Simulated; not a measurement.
# GaCuP: from a guess to a relaxed structure, part 2 of 3

The task: take a trial cell of GaCuP to zero force and stress.

DFT PBE, scalar-relativistic, plane waves, PAW. Earlier steps stand in the parts before.

### 4 Another rough relaxation

The end of the coarse run is made exact in the group found at a tolerance of 0.06 Å and reduced to its primitive cell.

Input file input.yaml:

```yaml
crystal:
  lattice:
    - [3.4352814513, 0.0, 0.0]
    - [0.0, 3.4352814513, 0.0]
    - [0.0, 0.0, 4.6276471929]
  atoms:
    - { symbol: Ga, position: [0.0, 0.0, 0.5] }
    - { symbol: Cu, position: [0.5, 0.5, 0.5] }
    - { symbol: P, position: [0.5, 0.5, 0.0] }
basis:
  ecutwfc: 420
kpoints:
  mp_grid: { grid: [6, 6, 4] }
hamiltonian:
  xc: pbe
scf:
  occupations: { method: gaussian, width: 0.1 }
  lower_state_search: "off"
output:
  forces: true
  stress: true
  eigenvalues: true
relax:
  adjacent_minimum: "off"
  f_tol: 0.04
  max_steps: 70
  cell: { stress_tol: 0.4 }
```

Started as:

```console
$ dft run input.yaml --threads 1 --pin off --max-ram 2048MiB --backend cpu --events-out ev --progress --plain --runs-dir out
```

The log of the run:

```text
Warning: RAYON_NUM_THREADS=1 ignored (pool sized by the plan → 1); use --threads N
Engine: dft, x86_64-unknown-linux-gnu
Pseudopotentials: kind: paw
Pseudopotential: Ga, paw, valence charge 13, recommended cutoff 420 eV (normal), Ga.paw
Pseudopotential: Cu, paw, valence charge 19, recommended cutoff 420 eV (normal), Cu.paw
Pseudopotential: P, paw, valence charge 5, recommended cutoff 420 eV (normal), P.paw
Functional definition: PBE
  parameter kappa = 0.804
  parameter beta = 0.06672455060314922
  exchange = pbe_x(kappa = kappa, mu = beta*pi^2/3)
  correlation = pbe_c(beta = beta)
Crystal: 3 atoms, lattice volume = 54.612 Å³
Basis set: ecut = 420 eV, 1067 PW (Γ), exchange–correlation on 48×48×64 points (8 copies of the dense FFT grid, shifted against one another)
Bands: 23, of which v1, the nominal top of the filled ones, is band 19 counted from 1 (18 counted from 0)
Symmetry: 16 space group operations
Space group: P4/mmm (ITA 123), of the structure as read, at distance tolerance 3.8e-5 Å
k-points: 30 of 144
Non-local potential: Ga, projectors of the file, l = 0: 2, l = 1: 2, l = 2: 3, l = 3: 1
Non-local potential: Cu, projectors of the file, l = 0: 3, l = 1: 2, l = 2: 3, l = 3: 1
Non-local potential: P, projectors of the file, l = 0: 2, l = 1: 2, l = 2: 2
PAW form: soft (Blöchl's): semilocal exchange-correlation on the pseudo side does not see the compensation charge
PAW one-centre angular grid: Ga, 590 points (default); XC on 64 Gauss nodes
PAW one-centre angular grid: Cu, 590 points (default); XC on 64 Gauss nodes
PAW one-centre angular grid: P, 110 points (default); XC on 64 Gauss nodes
Initial density: superposition of atomic densities (neutral atoms: chi_scale 0, normalization atom), corrected by the library's trained network
Initial wavefunctions: pseudopotential atomic-orbital guess
Functional: x = pbe(κ = 0.804, μ = 0.2195149727645171), c = pbe(β = 0.06672455060314922)
SCF iter   1: F=—  HF=-11162.617921 eV  |F-HF|=—  |Δ(HF+E_count)|=         —  Δρ=3.05e-3  dr2=7.93e-3  ethr=1.77e-3  ⟨swp⟩=5.9  Hψ=3044  notcnv=0
preconditioner: auto → none  [insulator: Δε(μ)=0.119 eV  Ē_g=11.482 eV  σ=0.100 eV  W_gap=0.60  n_scr=14 (ndim 8)  ℏωp=27.1 eV  f_vac=0.001  D(μ)=1.24/eV (n_scr^D=6)  ε∞_Penn≈6.6]
SCF iter   2: F=—  HF=-11162.616650 eV  |F-HF|=—  |Δ(HF+E_count)|=   1.27e-3  Δρ=1.02e-3  dr2=4.10e-4  ethr=2.14e-5  ⟨swp⟩=2.0  Hψ=1145  notcnv=0
SCF iter   3: F=—  HF=-11162.616659 eV  |F-HF|=—  |Δ(HF+E_count)|=   9.37e-6  Δρ=3.02e-4  dr2=2.34e-5  ethr=1.11e-6  ⟨swp⟩=2.1  Hψ=1031  notcnv=0
SCF iter   4: F=—  HF=-11162.616656 eV  |F-HF|=—  |Δ(HF+E_count)|=   3.13e-6  Δρ=2.33e-4  dr2=1.52e-5  ethr=6.33e-8  ⟨swp⟩=2.0  Hψ=1246  notcnv=0
SCF iter   5: F=—  HF=-11162.616654 eV  |F-HF|=—  |Δ(HF+E_count)|=   2.74e-6  Δρ=1.88e-5  dr2=1.10e-7  ethr=4.11e-8  ⟨swp⟩=2.0  Hψ=921  notcnv=0
SCF iter   6: F=-11162.616654 eV  HF=-11162.616654 eV  |F-HF|=3.80e-8  |Δ(HF+E_count)|=   1.33e-8  Δρ=7.30e-6  dr2=2.08e-8  ethr=2.70e-10  ⟨swp⟩=7.6  Hψ=3181  notcnv=0
SCF 1 converged in 6 iterations: F = -11162.616654 eV  dr2 = 2.08e-8
relax step   1: F+E_penalty+E_count = -11162.61665359 eV  Δ(F+E_penalty+E_count) = +0.000e0 eV  max|allowed force component| = 7.363e-29 eV/Å  Δτ_max = 0.0000 Å  P = -0.030 GPa  Ω = 54.612 Å³  (6 SCF iters, dr2 threshold 1.00e-7 eV, accepted)
Crystal: 3 atoms, lattice volume = 54.919 Å³
Basis set: ecut = 420 eV, 1051 PW (Γ), exchange–correlation on 48×48×64 points (8 copies of the dense FFT grid, shifted against one another)
Initial density: handed on by an earlier stage of this run
Initial wavefunctions: those handed on with the density
iter 1 solved again at ethr=2.11e-5 eV; its pass at ethr=3.10e-3 eV (dr2=7.80e-3 eV) is discarded
SCF iter   1: F=—  HF=-11162.682675 eV  |F-HF|=—  |Δ(HF+E_count)|=         —  Δρ=2.97e-3  dr2=7.95e-3  ethr=2.11e-5  ⟨swp⟩=1.9  Hψ=4158  notcnv=0
preconditioner: auto → none  [insulator: Δε(μ)=0.241 eV  Ē_g=11.435 eV  σ=0.100 eV  W_gap=0.58  n_scr=14 (ndim 8)  ℏωp=27.0 eV  f_vac=0.002  D(μ)=1.51/eV (n_scr^D=6)  ε∞_Penn≈6.6]
SCF iter   2: F=—  HF=-11162.680884 eV  |F-HF|=—  |Δ(HF+E_count)|=   1.79e-3  Δρ=1.21e-3  dr2=9.36e-4  ethr=2.11e-5  ⟨swp⟩=1.3  Hψ=702  notcnv=0
SCF iter   3: F=—  HF=-11162.680700 eV  |F-HF|=—  |Δ(HF+E_count)|=   1.85e-4  Δρ=1.84e-4  dr2=1.05e-5  ethr=2.53e-6  ⟨swp⟩=2.0  Hψ=930  notcnv=0
SCF iter   4: F=—  HF=-11162.680684 eV  |F-HF|=—  |Δ(HF+E_count)|=   1.60e-5  Δρ=1.34e-4  dr2=5.20e-6  ethr=2.84e-8  ⟨swp⟩=2.0  Hψ=1235  notcnv=0
iter 5 did not close the SCF: its close was put off for the readings that it lacked (scf_convergence_deferred on its scf_iter line)
SCF iter   5: F=-11162.680683 eV  HF=-11162.680683 eV  |F-HF|=9.34e-8  |Δ(HF+E_count)|=   6.23e-7  Δρ=2.13e-5  dr2=1.53e-7  ethr=1.41e-8  ⟨swp⟩=2.0  Hψ=1121  notcnv=0
SCF iter   6: F=-11162.680683 eV  HF=-11162.680683 eV  |F-HF|=6.30e-9  |Δ(HF+E_count)|=   1.52e-7  Δρ=5.69e-6  dr2=9.65e-9  ethr=4.12e-10  ⟨swp⟩=4.3  Hψ=3435  notcnv=0
SCF 2 converged in 6 iterations: F = -11162.680683 eV  dr2 = 9.65e-9
relax step   2: F+E_penalty+E_count = -11162.68068347 eV  Δ(F+E_penalty+E_count) = -6.403e-2 eV  max|allowed force component| = 5.545e-29 eV/Å  Δτ_max = 0.0000 Å  P = -0.046 GPa  Ω = 54.919 Å³  energy of the carried Pulay correction = -4.798e-5 eV  (6 SCF iters, dr2 threshold 3.00e-7 eV, accepted)
Crystal: 3 atoms, lattice volume = 54.848 Å³
Basis set: ecut = 420 eV, 1075 PW (Γ), exchange–correlation on 48×48×64 points (8 copies of the dense FFT grid, shifted against one another)
iter 1 solved again at ethr=1.73e-4 eV; its pass at ethr=3.10e-3 eV (dr2=6.39e-2 eV) is discarded
SCF iter   1: F=—  HF=-11162.765255 eV  |F-HF|=—  |Δ(HF+E_count)|=         —  Δρ=1.07e-2  dr2=6.44e-2  ethr=1.73e-4  ⟨swp⟩=2.0  Hψ=4686  notcnv=0
preconditioner: auto → Resta (q_TF=auto, 2.555 Å⁻¹)  ε∞=6.5  [insulator: Δε(μ)=0.134 eV  Ē_g=11.524 eV  σ=0.100 eV  W_gap=0.57  n_scr=18 (ndim 8)  ℏωp=27.0 eV  f_vac=0.000  D(μ)=0.77/eV (n_scr^D=2)  ε∞_Penn≈6.5]
SCF iter   2: F=—  HF=-11162.754075 eV  |F-HF|=—  |Δ(HF+E_count)|=   1.12e-2  Δρ=4.37e-3  dr2=1.60e-2  ethr=1.73e-4  ⟨swp⟩=2.0  Hψ=889  notcnv=0
SCF iter   3: F=—  HF=-11162.750458 eV  |F-HF|=—  |Δ(HF+E_count)|=   3.62e-3  Δρ=2.95e-3  dr2=3.86e-3  ethr=4.32e-5  ⟨swp⟩=2.0  Hψ=1009  notcnv=0
SCF iter   4: F=—  HF=-11162.749591 eV  |F-HF|=—  |Δ(HF+E_count)|=   8.68e-4  Δρ=4.81e-4  dr2=1.23e-4  ethr=1.04e-5  ⟨swp⟩=2.0  Hψ=993  notcnv=0
SCF iter   5: F=—  HF=-11162.749558 eV  |F-HF|=—  |Δ(HF+E_count)|=   3.28e-5  Δρ=1.94e-4  dr2=1.63e-5  ethr=3.34e-7  ⟨swp⟩=2.2  Hψ=1316  notcnv=0
SCF iter   6: F=—  HF=-11162.749547 eV  |F-HF|=—  |Δ(HF+E_count)|=   1.05e-5  Δρ=6.25e-5  dr2=1.70e-6  ethr=4.41e-8  ⟨swp⟩=3.0  Hψ=1276  notcnv=0
SCF iter   7: F=—  HF=-11162.749547 eV  |F-HF|=—  |Δ(HF+E_count)|=   1.22e-7  Δρ=2.55e-5  dr2=3.04e-7  ethr=8.11e-10  ⟨swp⟩=8.4  Hψ=3918  notcnv=0
SCF iter   8: F=-11162.749547 eV  HF=-11162.749547 eV  |F-HF|=5.96e-9  |Δ(HF+E_count)|=   2.30e-7  Δρ=4.71e-6  dr2=1.36e-8  ethr=8.11e-10  ⟨swp⟩=5.5  Hψ=2895  notcnv=0
SCF 3 converged in 8 iterations: F = -11162.749547 eV  dr2 = 1.36e-8
relax step   3: F+E_penalty+E_count = -11162.74954728 eV  Δ(F+E_penalty+E_count) = -6.886e-2 eV  max|allowed force component| = 8.546e-30 eV/Å  Δτ_max = 0.0000 Å  P = +2.219 GPa  Ω = 54.848 Å³  energy of the carried Pulay correction = +1.051e-4 eV  (8 SCF iters, dr2 threshold 3.00e-7 eV, accepted)
Crystal: 3 atoms, lattice volume = 57.764 Å³
Basis set: ecut = 420 eV, 1103 PW (Γ), exchange–correlation on 48×48×64 points (8 copies of the dense FFT grid, shifted against one another)
iter 1 solved again at ethr=2.27e-4 eV; its pass at ethr=3.10e-3 eV (dr2=8.42e-2 eV) is discarded
SCF iter   1: F=—  HF=-11162.767282 eV  |F-HF|=—  |Δ(HF+E_count)|=         —  Δρ=1.43e-2  dr2=8.63e-2  ethr=2.27e-4  ⟨swp⟩=2.0  Hψ=4213  notcnv=0
preconditioner: auto → Kerker (q_TF=auto, 2.533 Å⁻¹)  [metal: Δε(μ)=0.107 eV  Ē_g=11.364 eV  σ=0.100 eV  W_gap=0.49  n_scr=18 (ndim 8)  ℏωp=26.3 eV  f_vac=0.005  D(μ)=0.74/eV (n_scr^D=2)]
SCF iter   2: F=—  HF=-11162.754695 eV  |F-HF|=—  |Δ(HF+E_count)|=   1.26e-2  Δρ=2.10e-3  dr2=2.69e-3  ethr=2.27e-4  ⟨swp⟩=2.0  Hψ=1058  notcnv=0
preconditioner: auto → Resta (q_TF=auto, 2.533 Å⁻¹)  ε∞=6.4  [insulator: Δε(μ)=0.154 eV  Ē_g=11.313 eV  σ=0.100 eV  W_gap=0.58  n_scr=18 (ndim 8)  ℏωp=26.3 eV  f_vac=0.005  D(μ)=0.70/eV (n_scr^D=2)  ε∞_Penn≈6.4]
SCF iter   3: F=—  HF=-11162.752832 eV  |F-HF|=—  |Δ(HF+E_count)|=   1.86e-3  Δρ=1.86e-3  dr2=2.14e-3  ethr=7.28e-6  ⟨swp⟩=2.0  Hψ=1225  notcnv=0
SCF iter   4: F=—  HF=-11162.752439 eV  |F-HF|=—  |Δ(HF+E_count)|=   3.92e-4  Δρ=3.79e-4  dr2=5.78e-5  ethr=5.78e-6  ⟨swp⟩=2.0  Hψ=862  notcnv=0
SCF iter   5: F=—  HF=-11162.752471 eV  |F-HF|=—  |Δ(HF+E_count)|=   3.15e-5  Δρ=1.64e-4  dr2=1.01e-5  ethr=1.56e-7  ⟨swp⟩=2.0  Hψ=1238  notcnv=0
SCF iter   6: F=—  HF=-11162.752468 eV  |F-HF|=—  |Δ(HF+E_count)|=   3.01e-6  Δρ=5.05e-5  dr2=1.74e-6  ethr=2.72e-8  ⟨swp⟩=2.1  Hψ=1219  notcnv=0
SCF iter   7: F=—  HF=-11162.752468 eV  |F-HF|=—  |Δ(HF+E_count)|=   6.87e-8  Δρ=3.59e-5  dr2=5.63e-7  ethr=4.70e-9  ⟨swp⟩=2.1  Hψ=1201  notcnv=0
SCF iter   8: F=-11162.752468 eV  HF=-11162.752468 eV  |F-HF|=1.52e-8  |Δ(HF+E_count)|=   5.76e-8  Δρ=1.12e-5  dr2=5.92e-8  ethr=8.11e-10  ⟨swp⟩=7.0  Hψ=3519  notcnv=0
SCF 4 converged in 8 iterations: F = -11162.752468 eV  dr2 = 5.92e-8
relax step   4: F+E_penalty+E_count = -11162.75246794 eV  Δ(F+E_penalty+E_count) = -2.921e-3 eV  max|allowed force component| = 2.485e-29 eV/Å  Δτ_max = 0.0000 Å  P = -1.678 GPa  Ω = 57.764 Å³  energy of the carried Pulay correction = -8.058e-4 eV  (8 SCF iters, dr2 threshold 3.00e-7 eV, accepted)
Crystal: 3 atoms, lattice volume = 56.311 Å³
Basis set: ecut = 420 eV, 1099 PW (Γ), exchange–correlation on 48×48×64 points (8 copies of the dense FFT grid, shifted against one another)
iter 1 solved again at ethr=5.04e-5 eV; its pass at ethr=3.10e-3 eV (dr2=1.87e-2 eV) is discarded
SCF iter   1: F=—  HF=-11162.763797 eV  |F-HF|=—  |Δ(HF+E_count)|=         —  Δρ=6.87e-3  dr2=1.91e-2  ethr=5.04e-5  ⟨swp⟩=2.0  Hψ=4245  notcnv=0
preconditioner: auto → Resta (q_TF=auto, 2.544 Å⁻¹)  ε∞=6.5  [insulator: Δε(μ)=0.137 eV  Ē_g=11.399 eV  σ=0.100 eV  W_gap=0.55  n_scr=18 (ndim 8)  ℏωp=26.6 eV  f_vac=0.003  D(μ)=0.70/eV (n_scr^D=2)  ε∞_Penn≈6.5]
SCF iter   2: F=—  HF=-11162.761007 eV  |F-HF|=—  |Δ(HF+E_count)|=   2.79e-3  Δρ=9.87e-4  dr2=6.20e-4  ethr=5.04e-5  ⟨swp⟩=2.0  Hψ=923  notcnv=0
SCF iter   3: F=—  HF=-11162.760696 eV  |F-HF|=—  |Δ(HF+E_count)|=   3.10e-4  Δρ=7.43e-4  dr2=3.38e-4  ethr=1.68e-6  ⟨swp⟩=2.0  Hψ=993  notcnv=0
SCF iter   4: F=—  HF=-11162.760637 eV  |F-HF|=—  |Δ(HF+E_count)|=   5.94e-5  Δρ=1.42e-4  dr2=9.94e-6  ethr=9.12e-7  ⟨swp⟩=2.0  Hψ=902  notcnv=0
SCF iter   5: F=—  HF=-11162.760623 eV  |F-HF|=—  |Δ(HF+E_count)|=   1.40e-5  Δρ=1.26e-4  dr2=5.38e-6  ethr=2.69e-8  ⟨swp⟩=2.1  Hψ=1248  notcnv=0
SCF iter   6: F=—  HF=-11162.760621 eV  |F-HF|=—  |Δ(HF+E_count)|=   1.28e-6  Δρ=4.25e-5  dr2=7.92e-7  ethr=1.45e-8  ⟨swp⟩=2.1  Hψ=1091  notcnv=0
SCF iter   7: F=—  HF=-11162.760621 eV  |F-HF|=—  |Δ(HF+E_count)|=   3.35e-9  Δρ=3.49e-5  dr2=3.76e-7  ethr=8.11e-10  ⟨swp⟩=6.3  Hψ=3577  notcnv=0
SCF iter   8: F=-11162.760621 eV  HF=-11162.760621 eV  |F-HF|=1.20e-8  |Δ(HF+E_count)|=   4.45e-8  Δρ=5.94e-6  dr2=1.39e-8  ethr=8.11e-10  ⟨swp⟩=5.4  Hψ=2831  notcnv=0
SCF 5 converged in 8 iterations: F = -11162.760621 eV  dr2 = 1.39e-8
relax step   5: F+E_penalty+E_count = -11162.76062139 eV  Δ(F+E_penalty+E_count) = -8.153e-3 eV  max|allowed force component| = 5.312e-29 eV/Å  Δτ_max = 0.0000 Å  P = +0.032 GPa  Ω = 56.311 Å³  energy of the carried Pulay correction = -3.614e-4 eV  (8 SCF iters, dr2 threshold 3.00e-7 eV, accepted)
Basis set: ecut = 420 eV, 1099 PW (Γ), exchange–correlation on 48×48×60 points (8 copies of the dense FFT grid, shifted against one another)
Initial wavefunctions: pseudopotential atomic-orbital guess (no wavefunctions were taken with the density)
iter 1 solved again at ethr=1.47e-7 eV; its pass at ethr=3.10e-3 eV (dr2=5.42e-5 eV) is discarded
SCF iter   1: F=—  HF=-11162.757991 eV  |F-HF|=—  |Δ(HF+E_count)|=         —  Δρ=9.85e-4  dr2=1.26e-5  ethr=1.47e-7  ⟨swp⟩=3.8  Hψ=4958  notcnv=0
preconditioner: auto → Resta (q_TF=auto, 2.544 Å⁻¹)  ε∞=6.4  [insulator: Δε(μ)=0.146 eV  Ē_g=11.425 eV  σ=0.100 eV  W_gap=0.57  n_scr=18 (ndim 8)  ℏωp=26.6 eV  f_vac=0.004  D(μ)=0.69/eV (n_scr^D=2)  ε∞_Penn≈6.4]
SCF iter   2: F=—  HF=-11162.760327 eV  |F-HF|=—  |Δ(HF+E_count)|=   2.34e-3  Δρ=5.04e-4  dr2=4.44e-6  ethr=3.42e-8  ⟨swp⟩=2.2  Hψ=870  notcnv=0
SCF iter   3: F=—  HF=-11162.761104 eV  |F-HF|=—  |Δ(HF+E_count)|=   7.77e-4  Δρ=6.91e-5  dr2=1.06e-6  ethr=1.20e-8  ⟨swp⟩=2.0  Hψ=929  notcnv=0
SCF iter   4: F=—  HF=-11162.761101 eV  |F-HF|=—  |Δ(HF+E_count)|=   2.19e-6  Δρ=3.20e-6  dr2=3.00e-9  ethr=2.88e-9  ⟨swp⟩=2.0  Hψ=935  notcnv=0
iter 5 did not close the SCF: its close was put off for the readings that it lacked (scf_convergence_deferred on its scf_iter line)
SCF iter   5: F=-11162.761101 eV  HF=-11162.761101 eV  |F-HF|=3.45e-8  |Δ(HF+E_count)|=   2.56e-8  Δρ=3.72e-6  dr2=1.33e-9  ethr=8.10e-12  ⟨swp⟩=2.4  Hψ=1270  notcnv=0
SCF iter   6: F=-11162.761101 eV  HF=-11162.761101 eV  |F-HF|=6.77e-10  |Δ(HF+E_count)|=   3.36e-8  Δρ=9.67e-7  dr2=2.34e-10  ethr=3.59e-12  ⟨swp⟩=4.0  Hψ=3072  notcnv=0
SCF 6 converged in 6 iterations: F = -11162.761101 eV  dr2 = 2.34e-10
relax step   6: F+E_penalty+E_count = -11162.76110133 eV  Δ(F+E_penalty+E_count) = -4.799e-4 eV  max|allowed force component| = 5.206e-29 eV/Å  Δτ_max = 0.0000 Å  P = +0.045 GPa  Ω = 56.311 Å³  stress off target by 1.02e-1 GPa  SCF on the basis re-selected at this cell (its energy is not comparable with the rows above)  (6 SCF iters)
basis re-selected at this cell: Δ(F+E_penalty+E_count) = -4.799e-4 eV, ΔP = +0.013 GPa vs the last step (what re-selecting the basis moved, of the pressure what is left beyond the Pulay correction that the steps carried, after the strain that the cell walked since its last selection, with what the two solves' SCF thresholds leave and, on support functions, any second-order correction that the steps lacked; it is no measure of the basis error at this ecutwfc). The dense FFT grid was sized anew with the basis: this SCF ran on 24×24×30 points, the steps before it on 24×24×32, so part of this shift can come from that change (see relax.cell in the input reference). This SCF's stress stands 1.02e-1 GPa from its target on what of the cell is left free (relax.cell.stress_tol is 4.00e-1 GPa) and its largest allowed force component is 5.21e-29 eV/Å (relax.f_tol is 4.00e-2 eV/Å): within both
SCF converged after 6 iterations
Free energy (F): -11162.761101 eV
Harris-Foulkes:  -11162.761101 eV  (|F-HF|=6.77e-10)
Internal energy: -11162.757667 eV  (E = F + TS)
E sigma→0 (E₀):  -11162.759384 eV
Entropy (-TS):   -0.003434 eV (-1.145 meV/atom)
Fermi energy:    8.534009 eV
--- Per-component energies (eV) ---
  E_band       = -564.104707
  E_kinetic    = 481.128061
  E_local      = -8053.427836  (includes V_loc(G=0)·N_el)
  E_nonlocal   = 842.110012
  E_hartree    = 3628.358936
  E_xc         = -219.000484
  E_vxc        = -232.494903  (∫ρ·V_xc dr)
  E_paw        = -4213.898581  (= ΣΔE_a)
  E_vpaw       = -858.137113  (= ΣTr[D̂ρ^β])
  E_aug_tail   = 0.000184  (compensation charges beyond the density's cutoff)
  E_ewald      = -3628.027959
  E_smearing   = -0.003434  (= −TS)
  E_closure    = -0.000000  (closes the sum)
  Σ components = -11162.761101   (vs F -11162.761101, Δ=0.00e0)
--- Forces (eV/Å), atoms counted from 1 ---
  atom   1  Ga    -0.00000000     0.00000000    -0.00000000
  atom   2  Cu    -0.00000000     0.00000000     0.00000000
  atom   3  P      0.00000000     0.00000000     0.00000000
  max |Σ_I F_I| component: 1.47e-28 eV/Å
--- Stress (GPa, compression-positive) ---
        0.016285       0.000000       0.000000
        0.000000       0.016285      -0.000000
        0.000000      -0.000000       0.101647
  P = ⅓ Tr σ = 0.0447 GPa (0.447 kbar)
--- Band table (eV; the first three rows and the last of 30) ---
  k-point 0: bands = ["-104.9369", "-62.4402", "-62.2337", "-62.2337", "-6.2045", "-6.1650", "-6.1607", "-6.1325", "-6.1325", "-3.0924", "2.0229", "4.8401", "4.9076", "4.9076", "4.9510", "5.1384", "6.4327", "8.0620", "8.0620", "12.0455", "13.4515", "13.4515", "13.6380"]
  k-point 1: bands = ["-104.9369", "-62.4403", "-62.2337", "-62.2337", "-6.2018", "-6.1647", "-6.1606", "-6.1339", "-6.1339", "-2.6700", "1.1842", "3.6787", "4.7821", "4.7821", "4.8514", "5.1405", "8.6618", "8.6618", "8.7420", "12.0730", "12.3674", "12.3674", "13.3931"]
  k-point 2: bands = ["-104.9368", "-62.4404", "-62.2337", "-62.2337", "-6.1991", "-6.1643", "-6.1605", "-6.1352", "-6.1352", "-1.9450", "-0.0837", "3.4541", "4.6746", "4.6746", "4.8626", "5.1425", "9.7049", "9.7049", "10.5988", "10.6569", "10.9579", "10.9579", "15.1255"]
  k-point 29: bands = ["-104.9368", "-62.4403", "-62.2343", "-62.2343", "-6.2119", "-6.1575", "-6.1575", "-6.1533", "-6.0656", "-0.5270", "2.9970", "3.1171", "4.1453", "4.1453", "5.3445", "6.4359", "6.6809", "6.6809", "7.4507", "7.5407", "7.5407", "9.6104", "18.0287"]
--- Relaxed structure (5 steps of the walk, 5 accepted, 1 SCFs on fresh bases) ---
  F+E_penalty+E_count = -11162.76110133 eV   max|allowed force component| = 5.206e-29 eV/Å   (the final SCF, on the basis selected at the relaxed cell)
  cell:  # Å, volume = 56.3107 Å³
    - [3.5872867352676323, -1.0463069185526511e-33, 0.0]
    - [-1.0463069185526511e-33, 3.5872867352676323, 0.0]
    - [0.0, 0.0, 4.375812769339159]
  atoms:
    - { symbol: Ga, position: [1.0365858723870853e-35, 1.4599801019536415e-36, 0.5] }
    - { symbol: Cu, position: [0.49999999999999994, 0.49999999999999994, 0.5] }
    - { symbol: P, position: [0.49999999999999994, 0.49999999999999994, 0.0] }
```

Run time: 17 s. Hardware: 1 thread of Intel Xeon Platinum 8259CL at 2.50GHz (Skylake/Cascade Lake), shared host; peak memory 0.43 GiB.

Step by step:

```
step  E - E(step 1) (eV/cell)  largest force component (eV/Å)  pressure (GPa)  volume (Å³)
   1                   0.0000                          0.0000           -0.03        54.61
   2                  -0.0640                          0.0000           -0.05        54.92
   3                  -0.1329                          0.0000            2.22        54.85
   4                  -0.1358                          0.0000           -1.68        57.76
   5                  -0.1440                          0.0000            0.03        56.31
   6                  -0.1444                          0.0000            0.04        56.31
```

Step 1 is the start. Step 6 repeats the geometry before it on a plane-wave basis chosen anew for that cell, so its energy need not be comparable with the rows above.

|  | before | after | change |
| --- | --- | --- | --- |
| a (Å) | 3.435 | 3.587 | +4.4 % |
| b (Å) | 3.435 | 3.587 | +4.4 % |
| c (Å) | 4.628 | 4.376 | -5.4 % |
| volume (Å³/atom) | 18.20 | 18.77 | +3.1 % |
| shortest distance (Å) | 2.314 | 2.188 | -5.4 % |
| space group (0.01 Å) | P4/mmm | P4/mmm | same |

The run keeps the 16 symmetry operations of the start, so it could not have lowered the symmetry.

(Continued in part 3 of 3.)
